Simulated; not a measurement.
# Ir: one candidate structure, part 2 of 3

Where does Ir go from the start given, O type (P6_3/mmc, No. 194)?

DFT PBE, scalar-relativistic, plane waves, PAW. Earlier steps stand in the parts before.

**4. A loose first relaxation (candidate A)**

Contents of input.yaml:

```yaml
crystal:
  lattice:
    - [2.7206913408, 0.0, 0.0]
    - [-1.3603456704, 2.356187817, 0.0]
    - [0.0, 0.0, 9.4520845281]
  atoms:
    - { symbol: Ir, position: [0.3333333333, 0.6666666667, 0.1155768518] }
    - { symbol: Ir, position: [0.6666666667, 0.3333333333, 0.6155768518] }
    - { symbol: Ir, position: [0.3333333333, 0.6666666667, 0.3844231482] }
    - { symbol: Ir, position: [0.6666666667, 0.3333333333, 0.8844231482] }
basis:
  ecutwfc: 420
kpoints:
  mp_grid: { grid: [9, 9, 2] }
hamiltonian:
  xc: pbe
scf:
  occupations: { method: gaussian, width: 0.1 }
  lower_state_search: "off"
output:
  forces: true
  stress: true
  eigenvalues: true
relax:
  adjacent_minimum: "off"
  f_tol: 0.04
  max_steps: 70
  cell: { stress_tol: 0.4 }
```

Standard output:

```text
Warning: RAYON_NUM_THREADS=1 ignored (pool sized by the plan → 1); use --threads N
Engine: dft, x86_64-unknown-linux-gnu
Pseudopotentials: kind: paw
Pseudopotential: Ir, paw, valence charge 17, recommended cutoff 420 eV (normal), Ir.paw
Functional definition: PBE
  parameter kappa = 0.804
  parameter beta = 0.06672455060314922
  exchange = pbe_x(kappa = kappa, mu = beta*pi^2/3)
  correlation = pbe_c(beta = beta)
Crystal: 4 atoms, lattice volume = 60.592 Å³
Basis set: ecut = 420 eV, 1201 PW (Γ), exchange–correlation on 40×40×128 points (8 copies of the dense FFT grid, shifted against one another)
Bands: 41, of which v1, the nominal top of the filled ones, is band 34 counted from 1 (33 counted from 0)
Symmetry: 24 space group operations
Space group: P63/mmc (ITA 194), of the structure as read, at distance tolerance 3.9e-5 Å
k-points: 24 of 162
Non-local potential: Ir, projectors of the file, l = 0: 3, l = 1: 2, l = 2: 2, l = 3: 1
PAW form: soft (Blöchl's): semilocal exchange-correlation on the pseudo side does not see the compensation charge
PAW one-centre angular grid: Ir, 590 points (default); XC on 64 Gauss nodes
Initial density: superposition of atomic densities (neutral atoms: chi_scale 0, normalization atom), corrected by the library's trained network
Initial wavefunctions: pseudopotential atomic-orbital guess
Functional: x = pbe(κ = 0.804, μ = 0.2195149727645171), c = pbe(β = 0.06672455060314922)
SCF iter   1: F=—  HF=-47740.580118 eV  |F-HF|=—  |Δ(HF+E_count)|=         —  Δρ=9.19e-3  dr2=2.04e-2  ethr=1.77e-3  ⟨swp⟩=5.9  Hψ=3402  notcnv=0  defer=2
preconditioner: auto → Kerker (q_TF=auto, 2.781 Å⁻¹)  [metal: Δε(μ)=0.104 eV  Ē_g=6.765 eV  σ=0.100 eV  W_gap=0.43  n_scr=26 (ndim 8)  ℏωp=28.6 eV  f_vac=0.000  D(μ)=2.82/eV (n_scr^D=26)]
SCF iter   2: F=—  HF=-47740.583887 eV  |F-HF|=—  |Δ(HF+E_count)|=   3.77e-3  Δρ=5.35e-3  dr2=6.84e-3  ethr=3.00e-5  ⟨swp⟩=1.8  Hψ=1328  notcnv=0  defer=2
SCF iter   3: F=—  HF=-47740.585738 eV  |F-HF|=—  |Δ(HF+E_count)|=   1.85e-3  Δρ=4.95e-4  dr2=1.02e-4  ethr=1.01e-5  ⟨swp⟩=2.0  Hψ=1386  notcnv=0  defer=2
SCF iter   4: F=—  HF=-47740.585764 eV  |F-HF|=—  |Δ(HF+E_count)|=   2.62e-5  Δρ=9.23e-5  dr2=6.45e-6  ethr=1.50e-7  ⟨swp⟩=2.0  Hψ=1377  notcnv=0  defer=2
SCF iter   5: F=—  HF=-47740.585787 eV  |F-HF|=—  |Δ(HF+E_count)|=   2.33e-5  Δρ=3.28e-5  dr2=8.22e-7  ethr=9.48e-9  ⟨swp⟩=2.2  Hψ=1321  notcnv=0  defer=2
SCF iter   6: F=-47740.585787 eV  HF=-47740.585787 eV  |F-HF|=2.25e-8  |Δ(HF+E_count)|=   8.23e-8  Δρ=7.29e-6  dr2=4.52e-8  ethr=1.47e-10  ⟨swp⟩=5.5  Hψ=3798  notcnv=0
SCF 1 converged in 6 iterations: F = -47740.585787 eV  dr2 = 4.52e-8
relax step   1: F+E_penalty+E_count = -47740.58578717 eV  Δ(F+E_penalty+E_count) = +0.000e0 eV  max|allowed force component| = 2.239e-1 eV/Å  Δτ_max = 0.0000 Å  P = -0.399 GPa  Ω = 60.592 Å³  (6 SCF iters, dr2 threshold 1.00e-7 eV, accepted)
Crystal: 4 atoms, lattice volume = 60.310 Å³
Initial density: handed on by an earlier stage of this run
Initial wavefunctions: those handed on with the density
iter 1 solved again at ethr=4.14e-6 eV; its pass at ethr=3.10e-3 eV (dr2=2.81e-3 eV) is discarded
SCF iter   1: F=—  HF=-47740.589453 eV  |F-HF|=—  |Δ(HF+E_count)|=         —  Δρ=2.05e-3  dr2=2.93e-3  ethr=4.14e-6  ⟨swp⟩=2.3  Hψ=3709  notcnv=0
preconditioner: auto → Kerker (q_TF=auto, 2.783 Å⁻¹)  [metal: Δε(μ)=0.069 eV  Ē_g=6.776 eV  σ=0.100 eV  W_gap=0.34  n_scr=26 (ndim 8)  ℏωp=28.7 eV  f_vac=0.000  D(μ)=2.87/eV (n_scr^D=26)]
SCF iter   2: F=—  HF=-47740.589100 eV  |F-HF|=—  |Δ(HF+E_count)|=   3.53e-4  Δρ=1.17e-3  dr2=1.18e-3  ethr=4.14e-6  ⟨swp⟩=1.0  Hψ=984  notcnv=0
SCF iter   3: F=—  HF=-47740.588836 eV  |F-HF|=—  |Δ(HF+E_count)|=   2.64e-4  Δρ=1.51e-4  dr2=1.38e-5  ethr=1.73e-6  ⟨swp⟩=2.0  Hψ=1401  notcnv=0
SCF iter   4: F=—  HF=-47740.588871 eV  |F-HF|=—  |Δ(HF+E_count)|=   3.58e-5  Δρ=2.61e-5  dr2=5.52e-7  ethr=2.02e-8  ⟨swp⟩=2.0  Hψ=1404  notcnv=0
iter 5 did not close the SCF: its close was put off for the readings that it lacked (scf_convergence_deferred on its scf_iter line)
SCF iter   5: F=-47740.588871 eV  HF=-47740.588871 eV  |F-HF|=1.95e-8  |Δ(HF+E_count)|=   4.28e-8  Δρ=8.33e-6  dr2=5.52e-8  ethr=8.12e-10  ⟨swp⟩=2.3  Hψ=1340  notcnv=0
SCF iter   6: F=-47740.588871 eV  HF=-47740.588871 eV  |F-HF|=6.55e-11  |Δ(HF+E_count)|=   4.36e-9  Δρ=1.64e-6  dr2=1.12e-9  ethr=8.11e-11  ⟨swp⟩=2.1  Hψ=2773  notcnv=0
SCF 2 converged in 6 iterations: F = -47740.588871 eV  dr2 = 1.12e-9
relax step   2: F+E_penalty+E_count = -47740.58887130 eV  Δ(F+E_penalty+E_count) = -3.084e-3 eV  max|allowed force component| = 8.664e-2 eV/Å  Δτ_max = 0.0119 Å  P = +0.772 GPa  Ω = 60.310 Å³  energy of the carried Pulay correction = +1.416e-4 eV  (6 SCF iters, dr2 threshold 4.00e-7 eV, accepted)
Crystal: 4 atoms, lattice volume = 60.539 Å³
iter 1 solved again at ethr=2.68e-7 eV; its pass at ethr=3.10e-3 eV (dr2=1.82e-4 eV) is discarded
SCF iter   1: F=—  HF=-47740.589630 eV  |F-HF|=—  |Δ(HF+E_count)|=         —  Δρ=5.43e-4  dr2=1.85e-4  ethr=2.68e-7  ⟨swp⟩=2.0  Hψ=4021  notcnv=0
preconditioner: auto → Kerker (q_TF=auto, 2.782 Å⁻¹)  [metal: Δε(μ)=0.047 eV  Ē_g=6.755 eV  σ=0.100 eV  W_gap=0.26  n_scr=26 (ndim 8)  ℏωp=28.6 eV  f_vac=0.000  D(μ)=2.84/eV (n_scr^D=26)]
SCF iter   2: F=—  HF=-47740.589647 eV  |F-HF|=—  |Δ(HF+E_count)|=   1.68e-5  Δρ=3.10e-4  dr2=7.13e-5  ethr=2.68e-7  ⟨swp⟩=1.0  Hψ=984  notcnv=0
SCF iter   3: F=—  HF=-47740.589632 eV  |F-HF|=—  |Δ(HF+E_count)|=   1.49e-5  Δρ=3.66e-5  dr2=1.24e-6  ethr=1.05e-7  ⟨swp⟩=2.0  Hψ=1400  notcnv=0
iter 4 did not close the SCF: its close was put off for the readings that it lacked (scf_convergence_deferred on its scf_iter line)
SCF iter   4: F=-47740.589631 eV  HF=-47740.589631 eV  |F-HF|=6.26e-9  |Δ(HF+E_count)|=   2.33e-7  Δρ=9.24e-6  dr2=3.34e-8  ethr=1.82e-9  ⟨swp⟩=2.0  Hψ=1410  notcnv=0
iter 5 did not close the SCF: its close was put off for the readings that it lacked (scf_convergence_deferred on its scf_iter line)
SCF iter   5: F=-47740.589631 eV  HF=-47740.589631 eV  |F-HF|=3.09e-9  |Δ(HF+E_count)|=   1.56e-9  Δρ=2.35e-6  dr2=5.96e-9  ethr=4.91e-11  ⟨swp⟩=2.0  Hψ=1355  notcnv=0
SCF iter   6: F=-47740.589631 eV  HF=-47740.589631 eV  |F-HF|=3.06e-10  |Δ(HF+E_count)|=  7.49e-10  Δρ=5.86e-7  dr2=4.43e-10  ethr=8.76e-12  ⟨swp⟩=1.0  Hψ=2444  notcnv=0
SCF 3 converged in 6 iterations: F = -47740.589631 eV  dr2 = 4.43e-10
relax step   3: F+E_penalty+E_count = -47740.58963137 eV  Δ(F+E_penalty+E_count) = -7.601e-4 eV  max|allowed force component| = 1.265e-2 eV/Å  Δτ_max = 0.0031 Å  P = -0.385 GPa  Ω = 60.539 Å³  energy of the carried Pulay correction = +2.653e-5 eV  (6 SCF iters, dr2 threshold 4.00e-7 eV, accepted)
Initial wavefunctions: pseudopotential atomic-orbital guess (no wavefunctions were taken with the density)
iter 1 solved again at ethr=5.07e-8 eV; its pass at ethr=3.10e-3 eV (dr2=3.44e-5 eV) is discarded
SCF iter   1: F=—  HF=-47740.589566 eV  |F-HF|=—  |Δ(HF+E_count)|=         —  Δρ=3.42e-6  dr2=1.83e-9  ethr=5.07e-8  ⟨swp⟩=3.5  Hψ=5696  notcnv=0
eigensolver tolerance schedule: the retry pair's looser diagonalisation over-reported the residual by 18817.65 of it (diagonalisation noise at 0.44 of the residual, at the tolerance the schedule requests for it); recorded, not acted on — ethr = c·dr2/N_el stays at c = 1.0e-1
preconditioner: auto → Kerker (q_TF=auto, 2.782 Å⁻¹)  [metal: Δε(μ)=0.047 eV  Ē_g=6.755 eV  σ=0.100 eV  W_gap=0.26  n_scr=26 (ndim 8)  ℏωp=28.6 eV  f_vac=0.000  D(μ)=2.85/eV (n_scr^D=26)]
SCF iter   2: F=—  HF=-47740.589604 eV  |F-HF|=—  |Δ(HF+E_count)|=   3.74e-5  Δρ=1.52e-6  dr2=4.67e-10  ethr=2.69e-12  ⟨swp⟩=3.1  Hψ=2271  notcnv=0
iter 3 did not close the SCF: its close was put off for the readings that it lacked (scf_convergence_deferred on its scf_iter line)
SCF iter   3: F=-47740.589604 eV  HF=-47740.589604 eV  |F-HF|=2.18e-11  |Δ(HF+E_count)|=    0.00e0  Δρ=4.03e-7  dr2=5.83e-11  ethr=1.00e-12  ⟨swp⟩=3.0  Hψ=1878  notcnv=0
iter 4 did not close the SCF: its close was put off for the readings that it lacked (scf_convergence_deferred on its scf_iter line)
SCF iter   4: F=-47740.589604 eV  HF=-47740.589604 eV  |F-HF|=2.18e-11  |Δ(HF+E_count)|=    0.00e0  Δρ=1.60e-7  dr2=1.77e-11  ethr=1.00e-12  ⟨swp⟩=1.0  Hψ=984  notcnv=0
iter 5 did not close the SCF: its close was put off for the readings that it lacked (scf_convergence_deferred on its scf_iter line)
SCF iter   5: F=-47740.589604 eV  HF=-47740.589604 eV  |F-HF|=1.46e-11  |Δ(HF+E_count)|=    0.00e0  Δρ=3.40e-8  dr2=1.07e-12  ethr=1.00e-12  ⟨swp⟩=1.0  Hψ=984  notcnv=0
iter 6 did not close the SCF: its close was put off for the readings that it lacked (scf_convergence_deferred on its scf_iter line)
SCF iter   6: F=-47740.589604 eV  HF=-47740.589604 eV  |F-HF|=7.28e-12  |Δ(HF+E_count)|=  1.46e-11  Δρ=6.20e-9  dr2=2.74e-14  ethr=1.00e-12  ⟨swp⟩=1.0  Hψ=984  notcnv=0
SCF iter   7: F=-47740.589604 eV  HF=-47740.589604 eV  |F-HF|=7.28e-12  |Δ(HF+E_count)|=  1.46e-11  Δρ=1.80e-9  dr2=2.11e-15  ethr=1.00e-12  ⟨swp⟩=1.0  Hψ=2064  notcnv=0
SCF 4 converged in 7 iterations: F = -47740.589604 eV  dr2 = 2.11e-15
relax step   4: F+E_penalty+E_count = -47740.58960370 eV  Δ(F+E_penalty+E_count) = +2.767e-5 eV  max|allowed force component| = 1.264e-2 eV/Å  Δτ_max = 0.0000 Å  P = -0.385 GPa  Ω = 60.539 Å³  stress off target by 3.95e-1 GPa  SCF on the basis re-selected at this cell (its energy is not comparable with the rows above)  (7 SCF iters)
basis re-selected at this cell: Δ(F+E_penalty+E_count) = +2.767e-5 eV, ΔP = +0.000 GPa vs the last step (what re-selecting the basis moved, of the pressure what is left beyond the Pulay correction that the steps carried, after the strain that the cell walked since its last selection, with what the two solves' SCF thresholds leave and, on support functions, any second-order correction that the steps lacked; it is no measure of the basis error at this ecutwfc). This SCF's stress stands 3.95e-1 GPa from its target on what of the cell is left free (relax.cell.stress_tol is 4.00e-1 GPa) and its largest allowed force component is 1.26e-2 eV/Å (relax.f_tol is 4.00e-2 eV/Å): within both
SCF converged after 7 iterations
Free energy (F): -47740.589604 eV
Harris-Foulkes:  -47740.589604 eV  (|F-HF|=7.28e-12)
Internal energy: -47740.575372 eV  (E = F + TS)
E sigma→0 (E₀):  -47740.582488 eV
Entropy (-TS):   -0.014232 eV (-3.558 meV/atom)
Fermi energy:    23.522068 eV
--- Per-component energies (eV) ---
  E_band       = -459.487628
  E_kinetic    = 2487.417024
  E_local      = -4721.787993  (includes V_loc(G=0)·N_el)
  E_nonlocal   = 291.348909
  E_hartree    = 1804.499681
  E_xc         = -1070.125336
  E_vxc        = -1198.039208  (∫ρ·V_xc dr)
  E_paw        = -36893.487341  (= ΣΔE_a)
  E_vpaw       = -927.425948  (= ΣTr[D̂ρ^β])
  E_aug_tail   = 0.000225  (compensation charges beyond the density's cutoff)
  E_ewald      = -9638.440541
  E_smearing   = -0.014232  (= −TS)
  E_closure    = 0.000000  (closes the sum)
  Σ components = -47740.589604   (vs F -47740.589604, Δ=0.00e0)
--- Forces (eV/Å), atoms counted from 1 ---
  atom   1  Ir     0.00000000     0.00000000    -0.01263597
  atom   2  Ir    -0.00000000    -0.00000000    -0.01263597
  atom   3  Ir     0.00000000     0.00000000     0.01263597
  atom   4  Ir     0.00000000    -0.00000000     0.01263597
  max |Σ_I F_I| component: 3.70e-17 eV/Å
--- Stress (GPa, compression-positive) ---
       -0.394712       0.000000      -0.000000
        0.000000      -0.394712       0.000000
       -0.000000       0.000000      -0.364347
  P = ⅓ Tr σ = -0.3846 GPa (-3.846 kbar)
--- Band table (eV; the first three rows and the last of 24) ---
  k-point 0: bands = ["-69.0306", "-69.0017", "-68.9958", "-68.9667", "-26.3080", "-25.9069", "-25.8903", "-25.6184", "-25.6184", "-25.5814", "-25.5814", "-25.5593", "-25.5593", "-25.5220", "-25.5220", "-25.4723", "13.2695", "14.8128", "15.3324", "16.3712", "18.4835", "18.4911", "20.0896", "20.0896", "20.2598", "20.2598", "20.4095", "20.4095", "20.6525", "20.6525", "20.7443", "22.0006", "22.0006", "22.7485", "23.0837", "23.0837", "23.2131", "23.2131", "24.6284", "24.6284", "29.7453"]
  k-point 1: bands = ["-69.0213", "-69.0213", "-68.9760", "-68.9760", "-26.1898", "-26.1898", "-25.6052", "-25.6052", "-25.6052", "-25.6052", "-25.5990", "-25.5990", "-25.5353", "-25.5353", "-25.5353", "-25.5353", "13.8158", "13.8158", "15.9995", "15.9995", "18.6723", "18.6723", "20.1925", "20.1925", "20.1925", "20.1925", "20.4941", "20.4941", "20.4941", "20.4941", "21.4851", "21.4851", "22.3425", "22.3425", "22.3425", "22.3425", "24.1350", "24.1350", "24.1350", "24.1350", "31.8250"]
  k-point 2: bands = ["-69.0246", "-68.9958", "-68.9917", "-68.9627", "-26.2895", "-25.9150", "-25.8778", "-25.6815", "-25.6573", "-25.6382", "-25.6289", "-25.6009", "-25.5854", "-25.5736", "-25.5360", "-25.4680", "13.7355", "15.2597", "15.7991", "16.8428", "18.2731", "18.6194", "19.7376", "20.0729", "20.1601", "20.3552", "20.4639", "20.5519", "20.7611", "20.7705", "20.9064", "20.9976", "21.8716", "21.9718", "22.8121", "23.0797", "23.1051", "24.6485", "24.6652", "25.2734", "29.9021"]
  k-point 23: bands = ["-68.9649", "-68.9649", "-68.9365", "-68.9365", "-26.1047", "-26.1047", "-26.0461", "-26.0461", "-26.0377", "-26.0377", "-25.9158", "-25.9158", "-25.8657", "-25.8657", "-25.5688", "-25.5688", "17.9057", "17.9057", "17.9358", "17.9358", "18.4636", "18.4636", "19.2437", "19.2437", "19.2653", "19.2653", "21.1432", "21.1432", "21.2858", "21.2858", "22.1879", "22.1879", "22.7024", "22.7024", "24.7246", "24.7246", "28.6606", "28.6606", "29.5511", "29.5511", "31.2780"]
--- Relaxed structure (3 steps of the walk, 3 accepted, 1 SCFs on fresh bases) ---
  F+E_penalty+E_count = -47740.58960370 eV   max|allowed force component| = 1.264e-2 eV/Å   (the final SCF, on the basis selected at the relaxed cell)
  cell:  # Å, volume = 60.5393 Å³
    - [2.719520845584925, 0.0, 0.0]
    - [-1.3597604227924625, 2.3551741383978824, 0.0]
    - [0.0, 0.0, 9.451956246226008]
  atoms:
    - { symbol: Ir, position: [0.33333333333333337, 0.6666666666666667, 0.11650859615510643] }
    - { symbol: Ir, position: [0.6666666666666667, 0.33333333333333337, 0.6165085961551064] }
    - { symbol: Ir, position: [0.33333333333333337, 0.6666666666666667, 0.38349140384489366] }
    - { symbol: Ir, position: [0.6666666666666667, 0.33333333333333337, 0.8834914038448938] }
```

Wall time 13 s (1 thread of an x86-64 CPU, shared host); peak memory 0.42 GiB.

Step by step:

```csv
step,energy from step 1 (eV/cell),largest force component (eV/Å),pressure (GPa),volume (Å³)
1,0.0000,0.2239,-0.40,60.59
2,-0.0031,0.0866,0.77,60.31
3,-0.0038,0.0127,-0.38,60.54
4,-0.0038,0.0126,-0.38,60.54
```

Step 1 is the start. Step 4 repeats the geometry before it on a plane-wave basis chosen anew for that cell, so its energy need not be comparable with the rows above.

|  | before | after | change |
| --- | --- | --- | --- |
| a (Å) | 2.721 | 2.720 | 0.0 % |
| b (Å) | 2.721 | 2.720 | 0.0 % |
| c (Å) | 9.452 | 9.452 | 0.0 % |
| volume (Å³/atom) | 15.15 | 15.13 | -0.1 % |
| shortest distance (Å) | 2.541 | 2.524 | -0.7 % |
| space group (0.01 Å) | P6_3/mmc | P6_3/mmc | same |

Forces and stress were held to the start's 24 operations: a distortion of lower symmetry was not tested.

(Continued in part 3 of 3.)
